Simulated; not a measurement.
# CuSn3: one candidate of a structure search, part 3 of 3

The task: take a trial cell of CuSn3 to zero force and stress.

DFT PBE, scalar-relativistic, plane waves, PAW. Earlier steps stand in the parts before.

## (4) Final relaxation

The end of the coarse run is made exact in the group found at a tolerance of 0.06 Å and reduced to its primitive cell.

Input file input.yaml:

```yaml
crystal:
  lattice:
    - [3.1812132908, 0.0, 0.0]
    - [0.0, 3.1812132908, 0.0]
    - [0.0, 0.0, 9.2418477752]
  atoms:
    - { symbol: Cu, position: [0.0, 0.0, 0.5] }
    - { symbol: Sn, position: [0.0, 0.0, 0.0] }
    - { symbol: Sn, position: [0.5, 0.5, 0.3020926638] }
    - { symbol: Sn, position: [0.5, 0.5, 0.6979073362] }
basis:
  ecutwfc: 420
kpoints:
  mp_grid: { grid: [14, 14, 6] }
hamiltonian:
  xc: pbe
scf:
  occupations: { method: gaussian, width: 0.1 }
output:
  forces: true
  stress: true
  eigenvalues: true
relax:
  adjacent_minimum: "off"
  f_tol: 0.01
  max_steps: 80
  cell: { stress_tol: 0.05 }
```

The run is started by

```sh
> dft run input.yaml --threads 1 --pin off --max-ram 2560MiB --backend cpu --events-out ev --progress --plain --runs-dir out
```

The program printed:

```text
Warning: RAYON_NUM_THREADS=1 ignored (pool sized by the plan → 1); use --threads N
Engine: dft, x86_64-unknown-linux-gnu
Pseudopotentials: kind: paw
Pseudopotential: Cu, paw, valence charge 19, recommended cutoff 420 eV (normal), Cu.paw
Pseudopotential: Sn, paw, valence charge 14, recommended cutoff 420 eV (normal), Sn.paw
Functional definition: PBE
  parameter kappa = 0.804
  parameter beta = 0.06672455060314922
  exchange = pbe_x(kappa = kappa, mu = beta*pi^2/3)
  correlation = pbe_c(beta = beta)
Crystal: 4 atoms, lattice volume = 93.529 Å³
Basis set: ecut = 420 eV, 1863 PW (Γ), exchange–correlation on 48×48×128 points (8 copies of the dense FFT grid, shifted against one another)
Bands: 37, of which v1, the nominal top of the filled ones, is band 31 counted from 1 (30 counted from 0)
Symmetry: 16 space group operations
Space group: P4/mmm (ITA 123), of the structure as read, at distance tolerance 4.5e-5 Å
k-points: 144 of 1176
Non-local potential: Cu, projectors of the file, l = 0: 3, l = 1: 2, l = 2: 3, l = 3: 1
Non-local potential: Sn, projectors of the file, l = 0: 2, l = 1: 2, l = 2: 2, l = 3: 2
PAW form: soft (Blöchl's): semilocal exchange-correlation on the pseudo side does not see the compensation charge
PAW one-centre angular grid: Cu, 590 points (default); XC on 64 Gauss nodes
PAW one-centre angular grid: Sn, 590 points (default); XC on 64 Gauss nodes
Initial density: superposition of atomic densities (neutral atoms: chi_scale 0, normalization atom), corrected by the library's trained network
Initial wavefunctions: pseudopotential atomic-orbital guess
Functional: x = pbe(κ = 0.804, μ = 0.2195149727645171), c = pbe(β = 0.06672455060314922)
SCF iter   1: F=—  HF=-24697.339837 eV  |F-HF|=—  |Δ(HF+E_count)|=         —  Δρ=1.61e-3  dr2=2.14e-2  ethr=1.77e-3  ⟨swp⟩=6.7  Hψ=22019  notcnv=0  defer=6
preconditioner: auto → Kerker (q_TF=auto, 2.541 Å⁻¹)  [metal: Δε(μ)=0.016 eV  Ē_g=17.154 eV  σ=0.100 eV  W_gap=0.09  n_scr=26 (ndim 8)  ℏωp=28.0 eV  f_vac=0.000  D(μ)=2.22/eV (n_scr^D=10)]
SCF iter   2: F=—  HF=-24697.339155 eV  |F-HF|=—  |Δ(HF+E_count)|=   6.81e-4  Δρ=1.08e-3  dr2=1.04e-2  ethr=3.51e-5  ⟨swp⟩=1.3  Hψ=6564  notcnv=0  defer=8
SCF iter   3: F=—  HF=-24697.338198 eV  |F-HF|=—  |Δ(HF+E_count)|=   9.58e-4  Δρ=4.09e-4  dr2=4.13e-4  ethr=1.70e-5  ⟨swp⟩=1.6  Hψ=5344  notcnv=0  defer=8
SCF iter   4: F=—  HF=-24697.338143 eV  |F-HF|=—  |Δ(HF+E_count)|=   5.51e-5  Δρ=1.48e-4  dr2=6.86e-5  ethr=6.77e-7  ⟨swp⟩=2.0  Hψ=6273  notcnv=0  defer=8
SCF iter   5: F=—  HF=-24697.338136 eV  |F-HF|=—  |Δ(HF+E_count)|=   6.11e-6  Δρ=1.53e-4  dr2=1.58e-5  ethr=1.12e-7  ⟨swp⟩=2.0  Hψ=6198  notcnv=0  defer=8
SCF iter   6: F=—  HF=-24697.338135 eV  |F-HF|=—  |Δ(HF+E_count)|=   1.45e-6  Δρ=4.36e-5  dr2=1.36e-6  ethr=2.59e-8  ⟨swp⟩=2.0  Hψ=6412  notcnv=0  defer=8
SCF iter   7: F=—  HF=-24697.338135 eV  |F-HF|=—  |Δ(HF+E_count)|=   8.56e-8  Δρ=1.25e-5  dr2=2.38e-7  ethr=2.23e-9  ⟨swp⟩=2.0  Hψ=6227  notcnv=0  defer=8
SCF iter   8: F=-24697.338135 eV  HF=-24697.338135 eV  |F-HF|=2.51e-8  |Δ(HF+E_count)|=   5.58e-9  Δρ=3.25e-6  dr2=1.44e-8  ethr=1.64e-10  ⟨swp⟩=8.8  Hψ=20559  notcnv=0
SCF 1 converged in 8 iterations: F = -24697.338135 eV  dr2 = 1.44e-8
relax step   1: F+E_penalty+E_count = -24697.33813509 eV  Δ(F+E_penalty+E_count) = +0.000e0 eV  max|allowed force component| = 9.585e-3 eV/Å  Δτ_max = 0.0000 Å  P = +0.701 GPa  Ω = 93.529 Å³  (8 SCF iters, dr2 threshold 1.00e-7 eV, accepted)
Crystal: 4 atoms, lattice volume = 95.106 Å³
Initial density: handed on by an earlier stage of this run
Initial wavefunctions: those handed on with the density
iter 1 solved again at ethr=7.84e-6 eV; its pass at ethr=3.10e-3 eV (dr2=4.79e-3 eV) is discarded
SCF iter   1: F=—  HF=-24697.342959 eV  |F-HF|=—  |Δ(HF+E_count)|=         —  Δρ=2.45e-3  dr2=4.89e-3  ethr=7.84e-6  ⟨swp⟩=1.5  Hψ=25805  notcnv=0
preconditioner: auto → Kerker (q_TF=auto, 2.534 Å⁻¹)  [metal: Δε(μ)=0.018 eV  Ē_g=17.089 eV  σ=0.100 eV  W_gap=0.10  n_scr=26 (ndim 8)  ℏωp=27.7 eV  f_vac=0.000  D(μ)=2.48/eV (n_scr^D=18)]
SCF iter   2: F=—  HF=-24697.342378 eV  |F-HF|=—  |Δ(HF+E_count)|=   5.80e-4  Δρ=4.74e-4  dr2=2.92e-4  ethr=7.84e-6  ⟨swp⟩=2.0  Hψ=6180  notcnv=0
SCF iter   3: F=—  HF=-24697.342286 eV  |F-HF|=—  |Δ(HF+E_count)|=   9.24e-5  Δρ=4.00e-4  dr2=2.05e-4  ethr=4.78e-7  ⟨swp⟩=2.0  Hψ=9460  notcnv=0
SCF iter   4: F=—  HF=-24697.342262 eV  |F-HF|=—  |Δ(HF+E_count)|=   2.35e-5  Δρ=1.11e-4  dr2=8.27e-6  ethr=3.37e-7  ⟨swp⟩=2.0  Hψ=6201  notcnv=0
SCF iter   5: F=—  HF=-24697.342265 eV  |F-HF|=—  |Δ(HF+E_count)|=   3.15e-6  Δρ=1.93e-5  dr2=4.03e-7  ethr=1.36e-8  ⟨swp⟩=2.0  Hψ=9719  notcnv=0
SCF iter   6: F=-24697.342266 eV  HF=-24697.342266 eV  |F-HF|=6.25e-8  |Δ(HF+E_count)|=   1.91e-7  Δρ=6.09e-6  dr2=6.75e-8  ethr=6.56e-10  ⟨swp⟩=5.2  Hψ=19449  notcnv=0
SCF 2 converged in 6 iterations: F = -24697.342266 eV  dr2 = 6.75e-8
relax step   2: F+E_penalty+E_count = -24697.34226554 eV  Δ(F+E_penalty+E_count) = -4.130e-3 eV  max|allowed force component| = 6.392e-4 eV/Å  Δτ_max = 0.0046 Å  P = -0.255 GPa  Ω = 95.106 Å³  energy of the carried Pulay correction = -4.333e-4 eV  (6 SCF iters, dr2 threshold 4.00e-7 eV, accepted)
Crystal: 4 atoms, lattice volume = 94.976 Å³
Basis set: ecut = 420 eV, 1847 PW (Γ), exchange–correlation on 48×48×128 points (8 copies of the dense FFT grid, shifted against one another)
iter 1 solved again at ethr=2.25e-7 eV; its pass at ethr=3.10e-3 eV (dr2=1.37e-4 eV) is discarded
SCF iter   1: F=—  HF=-24697.344250 eV  |F-HF|=—  |Δ(HF+E_count)|=         —  Δρ=3.42e-4  dr2=1.28e-4  ethr=2.25e-7  ⟨swp⟩=3.0  Hψ=29543  notcnv=0
preconditioner: auto → Kerker (q_TF=auto, 2.534 Å⁻¹)  [metal: Δε(μ)=0.010 eV  Ē_g=17.075 eV  σ=0.100 eV  W_gap=0.06  n_scr=26 (ndim 8)  ℏωp=27.7 eV  f_vac=0.000  D(μ)=2.56/eV (n_scr^D=18)]
SCF iter   2: F=—  HF=-24697.344242 eV  |F-HF|=—  |Δ(HF+E_count)|=   7.84e-6  Δρ=1.71e-4  dr2=4.27e-5  ethr=2.10e-7  ⟨swp⟩=1.3  Hψ=5367  notcnv=0
SCF iter   3: F=—  HF=-24697.344240 eV  |F-HF|=—  |Δ(HF+E_count)|=   1.77e-6  Δρ=1.17e-4  dr2=1.73e-5  ethr=6.99e-8  ⟨swp⟩=2.0  Hψ=6203  notcnv=0
SCF iter   4: F=—  HF=-24697.344238 eV  |F-HF|=—  |Δ(HF+E_count)|=   1.96e-6  Δρ=2.79e-5  dr2=1.24e-6  ethr=2.84e-8  ⟨swp⟩=2.0  Hψ=6324  notcnv=0
iter 5 did not close the SCF: its close was put off for the readings that it lacked (scf_convergence_deferred on its scf_iter line)
SCF iter   5: F=-24697.344238 eV  HF=-24697.344238 eV  |F-HF|=6.05e-8  |Δ(HF+E_count)|=   1.70e-7  Δρ=6.15e-6  dr2=8.44e-8  ethr=2.03e-9  ⟨swp⟩=2.1  Hψ=6464  notcnv=0
SCF iter   6: F=-24697.344238 eV  HF=-24697.344238 eV  |F-HF|=1.12e-8  |Δ(HF+E_count)|=  6.33e-10  Δρ=3.89e-6  dr2=2.03e-8  ethr=1.38e-10  ⟨swp⟩=2.1  Hψ=19573  notcnv=0
SCF 3 converged in 6 iterations: F = -24697.344238 eV  dr2 = 2.03e-8
relax step   3: F+E_penalty+E_count = -24697.34423799 eV  Δ(F+E_penalty+E_count) = -1.972e-3 eV  max|allowed force component| = 1.302e-2 eV/Å  Δτ_max = 0.0005 Å  P = -0.208 GPa  Ω = 94.976 Å³  energy of the carried Pulay correction = -4.052e-4 eV  (6 SCF iters, dr2 threshold 4.00e-7 eV, accepted)
[... 12 lines left out ...]
relax step   4: F+E_penalty+E_count = -24697.34706700 eV  Δ(F+E_penalty+E_count) = -2.829e-3 eV  max|allowed force component| = 1.582e-2 eV/Å  Δτ_max = 0.0025 Å  P = -0.241 GPa  Ω = 94.934 Å³  energy of the carried Pulay correction = -4.021e-4 eV  (6 SCF iters, dr2 threshold 4.00e-7 eV, accepted)
[... 11 lines left out ...]
relax step   5: F+E_penalty+E_count = -24697.36858970 eV  Δ(F+E_penalty+E_count) = -2.152e-2 eV  max|allowed force component| = 2.262e-2 eV/Å  Δτ_max = 0.0143 Å  P = -0.145 GPa  Ω = 94.284 Å³  energy of the carried Pulay correction = -2.594e-4 eV  (6 SCF iters, dr2 threshold 4.00e-7 eV, accepted)
[... 12 lines left out ...]
relax step   6: F+E_penalty+E_count = -24697.37791873 eV  Δ(F+E_penalty+E_count) = -9.329e-3 eV  max|allowed force component| = 7.334e-3 eV/Å  Δτ_max = 0.0269 Å  P = +0.513 GPa  Ω = 92.752 Å³  energy of the carried Pulay correction = +1.038e-4 eV  (7 SCF iters, dr2 threshold 4.00e-7 eV, accepted)
[... 12 lines left out ...]
relax step   7: F+E_penalty+E_count = -24697.38309785 eV  Δ(F+E_penalty+E_count) = -5.179e-3 eV  max|allowed force component| = 3.536e-3 eV/Å  Δτ_max = 0.0101 Å  P = -0.057 GPa  Ω = 93.806 Å³  energy of the carried Pulay correction = -1.627e-4 eV  (6 SCF iters, dr2 threshold 4.00e-7 eV, accepted)
[... 11 lines left out ...]
relax step   8: F+E_penalty+E_count = -24697.38319669 eV  Δ(F+E_penalty+E_count) = -9.884e-5 eV  max|allowed force component| = 9.008e-5 eV/Å  Δτ_max = 0.0019 Å  P = -0.002 GPa  Ω = 93.691 Å³  energy of the carried Pulay correction = -1.336e-4 eV  (6 SCF iters, dr2 threshold 3.25e-8 eV, accepted)
Basis set: ecut = 420 eV, 1869 PW (Γ), exchange–correlation on 48×48×120 points (8 copies of the dense FFT grid, shifted against one another)
Initial wavefunctions: pseudopotential atomic-orbital guess (no wavefunctions were taken with the density)
iter 1 solved again at ethr=7.70e-8 eV; its pass at ethr=3.10e-3 eV (dr2=4.70e-5 eV) is discarded
SCF iter   1: F=—  HF=-24697.382569 eV  |F-HF|=—  |Δ(HF+E_count)|=         —  Δρ=4.84e-4  dr2=6.02e-6  ethr=7.70e-8  ⟨swp⟩=3.6  Hψ=37059  notcnv=0
preconditioner: auto → Kerker (q_TF=auto, 2.540 Å⁻¹)  [metal: Δε(μ)=0.011 eV  Ē_g=17.065 eV  σ=0.100 eV  W_gap=0.06  n_scr=26 (ndim 8)  ℏωp=27.9 eV  f_vac=0.000  D(μ)=1.92/eV (n_scr^D=8)]
SCF iter   2: F=—  HF=-24697.383277 eV  |F-HF|=—  |Δ(HF+E_count)|=   7.08e-4  Δρ=2.51e-4  dr2=2.74e-6  ethr=9.86e-9  ⟨swp⟩=2.0  Hψ=6193  notcnv=0
SCF iter   3: F=—  HF=-24697.383504 eV  |F-HF|=—  |Δ(HF+E_count)|=   2.27e-4  Δρ=3.70e-5  dr2=5.16e-7  ethr=4.49e-9  ⟨swp⟩=2.0  Hψ=6529  notcnv=0
SCF iter   4: F=—  HF=-24697.383505 eV  |F-HF|=—  |Δ(HF+E_count)|=   1.08e-6  Δρ=2.66e-6  dr2=4.27e-9  ethr=8.46e-10  ⟨swp⟩=2.0  Hψ=9666  notcnv=0
SCF iter   5: F=—  HF=-24697.383505 eV  |F-HF|=—  |Δ(HF+E_count)|=   1.29e-8  Δρ=3.00e-6  dr2=8.71e-10  ethr=7.00e-12  ⟨swp⟩=2.0  Hψ=9729  notcnv=0
SCF iter   6: F=—  HF=-24697.383505 eV  |F-HF|=—  |Δ(HF+E_count)|=   2.75e-8  Δρ=6.03e-7  dr2=2.01e-10  ethr=1.43e-12  ⟨swp⟩=2.0  Hψ=9579  notcnv=0
SCF iter   7: F=-24697.383505 eV  HF=-24697.383505 eV  |F-HF|=1.09e-11  |Δ(HF+E_count)|=  1.82e-10  Δρ=7.03e-8  dr2=6.80e-12  ethr=1.00e-12  ⟨swp⟩=3.7  Hψ=18288  notcnv=0
SCF 9 converged in 7 iterations: F = -24697.383505 eV  dr2 = 6.80e-12
relax step   9: F+E_penalty+E_count = -24697.38350499 eV  Δ(F+E_penalty+E_count) = -3.083e-4 eV  max|allowed force component| = 1.071e-4 eV/Å  Δτ_max = 0.0000 Å  P = -0.006 GPa  Ω = 93.691 Å³  stress off target by 1.06e-2 GPa  SCF on the basis re-selected at this cell (its energy is not comparable with the rows above)  (7 SCF iters)
basis re-selected at this cell: Δ(F+E_penalty+E_count) = -3.083e-4 eV, ΔP = -0.004 GPa vs the last step (what re-selecting the basis moved, of the pressure what is left beyond the Pulay correction that the steps carried, after the strain that the cell walked since its last selection, with what the two solves' SCF thresholds leave and, on support functions, any second-order correction that the steps lacked; it is no measure of the basis error at this ecutwfc). The dense FFT grid was sized anew with the basis: this SCF ran on 24×24×60 points, the steps before it on 24×24×64, so part of this shift can come from that change (see relax.cell in the input reference). This SCF's stress stands 1.06e-2 GPa from its target on what of the cell is left free (relax.cell.stress_tol is 5.00e-2 GPa) and its largest allowed force component is 1.07e-4 eV/Å (relax.f_tol is 1.00e-2 eV/Å): within both
SCF converged after 7 iterations
Free energy (F): -24697.383505 eV
Harris-Foulkes:  -24697.383505 eV  (|F-HF|=1.09e-11)
Internal energy: -24697.373883 eV  (E = F + TS)
E sigma→0 (E₀):  -24697.378694 eV
Entropy (-TS):   -0.009622 eV (-2.405 meV/atom)
Fermi energy:    11.668325 eV
--- Per-component energies (eV) ---
  E_band       = -672.546109
  E_kinetic    = 857.634119
  E_local      = -8496.302644  (includes V_loc(G=0)·N_el)
  E_nonlocal   = 296.810568
  E_hartree    = 4296.152483
  E_xc         = -1237.045952
  E_vxc        = -402.970310  (∫ρ·V_xc dr)
  E_paw        = -14072.601028  (= ΣΔE_a)
  E_vpaw       = -1520.023193  (= ΣTr[D̂ρ^β])
  E_aug_tail   = 0.000307  (compensation charges beyond the density's cutoff)
  E_ewald      = -6342.021736
  E_smearing   = -0.009622  (= −TS)
  E_closure    = 0.000000  (closes the sum)
  Σ components = -24697.383505   (vs F -24697.383505, Δ=0.00e0)
--- Forces (eV/Å), atoms counted from 1 ---
  atom   1  Cu     0.00000000    -0.00000000     0.00000000
  atom   2  Sn     0.00000000     0.00000000     0.00000000
  atom   3  Sn     0.00000000     0.00000000     0.00010709
  atom   4  Sn     0.00000000     0.00000000    -0.00010709
  max |Σ_I F_I| component: 2.96e-30 eV/Å
--- Stress (GPa, compression-positive) ---
       -0.003274       0.000000       0.000000
        0.000000      -0.003274       0.000000
        0.000000       0.000000      -0.010572
  P = ⅓ Tr σ = -0.0057 GPa (-0.057 kbar)
--- Band table (eV; the first three rows and the last of 144) ---
  k-point 0: bands = ["-101.1900", "-58.5763", "-58.5709", "-58.5709", "-10.0066", "-9.9609", "-9.9544", "-9.9499", "-9.8901", "-9.8784", "-9.8784", "-9.8417", "-9.8118", "-9.8067", "-9.8067", "-9.7723", "-9.7686", "-9.7650", "-9.7650", "0.6259", "2.4947", "2.9604", "8.1144", "8.2589", "8.6259", "8.6259", "8.8231", "9.4494", "10.1593", "14.2983", "14.2983", "16.5948", "16.5948", "16.7928", "16.7928", "17.2012", "17.8854"]
  k-point 1: bands = ["-101.1900", "-58.5763", "-58.5709", "-58.5709", "-10.0064", "-9.9621", "-9.9533", "-9.9487", "-9.8925", "-9.8795", "-9.8795", "-9.8405", "-9.8117", "-9.8034", "-9.8034", "-9.7730", "-9.7680", "-9.7672", "-9.7672", "0.6844", "2.0589", "3.4836", "7.7527", "8.2589", "8.6256", "8.6256", "8.8231", "8.9749", "11.1060", "14.3691", "14.3691", "16.0119", "16.0119", "16.6923", "17.4231", "17.4231", "17.9464"]
  k-point 2: bands = ["-101.1900", "-58.5763", "-58.5709", "-58.5709", "-10.0060", "-9.9640", "-9.9518", "-9.9460", "-9.8974", "-9.8815", "-9.8815", "-9.8383", "-9.8116", "-9.7954", "-9.7954", "-9.7740", "-9.7732", "-9.7732", "-9.7671", "0.8595", "1.5543", "4.2010", "6.9304", "8.2589", "8.6251", "8.6251", "8.7931", "8.8231", "12.4604", "14.5761", "14.5761", "15.4348", "15.4348", "15.5770", "18.0791", "18.0791", "18.1170"]
  k-point 143: bands = ["-101.1898", "-58.5760", "-58.5726", "-58.5726", "-9.9608", "-9.9608", "-9.9315", "-9.9199", "-9.8993", "-9.8418", "-9.8418", "-9.8185", "-9.8114", "-9.8114", "-9.8054", "-9.7362", "-9.7321", "-9.6988", "-9.6978", "5.8111", "7.2569", "7.6342", "7.7246", "7.7246", "8.6504", "8.7920", "8.7920", "9.0574", "9.2048", "9.4417", "9.4417", "11.4529", "12.6765", "12.6765", "13.0527", "13.6863", "13.7411"]
--- Relaxed structure (8 steps of the walk, 8 accepted, 1 SCFs on fresh bases) ---
  F+E_penalty+E_count = -24697.38350499 eV   max|allowed force component| = 1.071e-4 eV/Å   (the final SCF, on the basis selected at the relaxed cell)
  cell:  # Å, volume = 93.6915 Å³
    - [3.3069560060507923, -9.279498671424856e-34, 0.0]
    - [-9.279498671424856e-34, 3.3069560060507923, 0.0]
    - [0.0, 0.0, 8.567283276119678]
  atoms:
    - { symbol: Cu, position: [4.0328466443845925e-35, -3.41428467968789e-36, 0.5] }
    - { symbol: Sn, position: [-3.555438007354641e-35, 1.9214589106468647e-37, 8.79858280663502e-21] }
    - { symbol: Sn, position: [0.5, 0.5, 0.2987066637202512] }
    - { symbol: Sn, position: [0.5, 0.5, 0.7012933362797489] }
```

Wall time 5.2 min (1 thread of Intel Xeon at 2.70GHz, shared host); peak memory 0.66 GiB.

Relaxation path:

```
step  energy from step 1 (eV/cell)  largest force component (eV/Å)  pressure (GPa)  volume (Å³)
   1                        0.0000                          0.0096            0.70        93.53
   2                       -0.0041                          0.0006           -0.25        95.11
   3                       -0.0061                          0.0130           -0.21        94.98
   4                       -0.0089                          0.0158           -0.24        94.93
   5                       -0.0305                          0.0226           -0.15        94.28
   6                       -0.0398                          0.0073            0.51        92.75
   7                       -0.0450                          0.0035           -0.06        93.81
   8                       -0.0451                          0.0001            0.00        93.69
   9                       -0.0454                          0.0001           -0.01        93.69
```

Step 1 is the start. Step 9 repeats the geometry before it on a plane-wave basis chosen anew for that cell, so its energy need not be comparable with the rows above.

|  | before | after | change |
| --- | --- | --- | --- |
| a (Å) | 3.181 | 3.307 | +4.0 % |
| b (Å) | 3.181 | 3.307 | +4.0 % |
| c (Å) | 9.242 | 8.567 | -7.3 % |
| volume (Å³/atom) | 23.38 | 23.42 | +0.2 % |
| shortest distance (Å) | 2.899 | 2.906 | +0.2 % |
| space group (0.01 Å) | P4/mmm | P4/mmm | same |

Forces and stress were held to the start's 16 operations: a distortion of lower symmetry was not tested.

## (5) What came out

What follows sums up all 3 parts. Changes of volume or cell count from the first structure of part 1.

| quantity | value |
| --- | --- |
| symmetry at the end (tolerance 0.05 Å) | space group P4/mmm (No. 123) |
| conventional cell | a = 3.307 Å, b = 3.307 Å, c = 8.567 Å, α = 90.00°, β = 90.00°, γ = 90.00° |
| volume | 23.42 Å³/atom |
| energy over the elements, grey Sn | +0.11 eV/atom |
| gap on the mesh | none (metal) |

What this shows: The space group P4/mmm (No. 123) is kept, and the volume per atom shrinks by 3.4 % from the first guess. With a positive formation energy it can't be a ground state. No finished test with a distortion of lower symmetry is shown, so the end may be a saddle point.
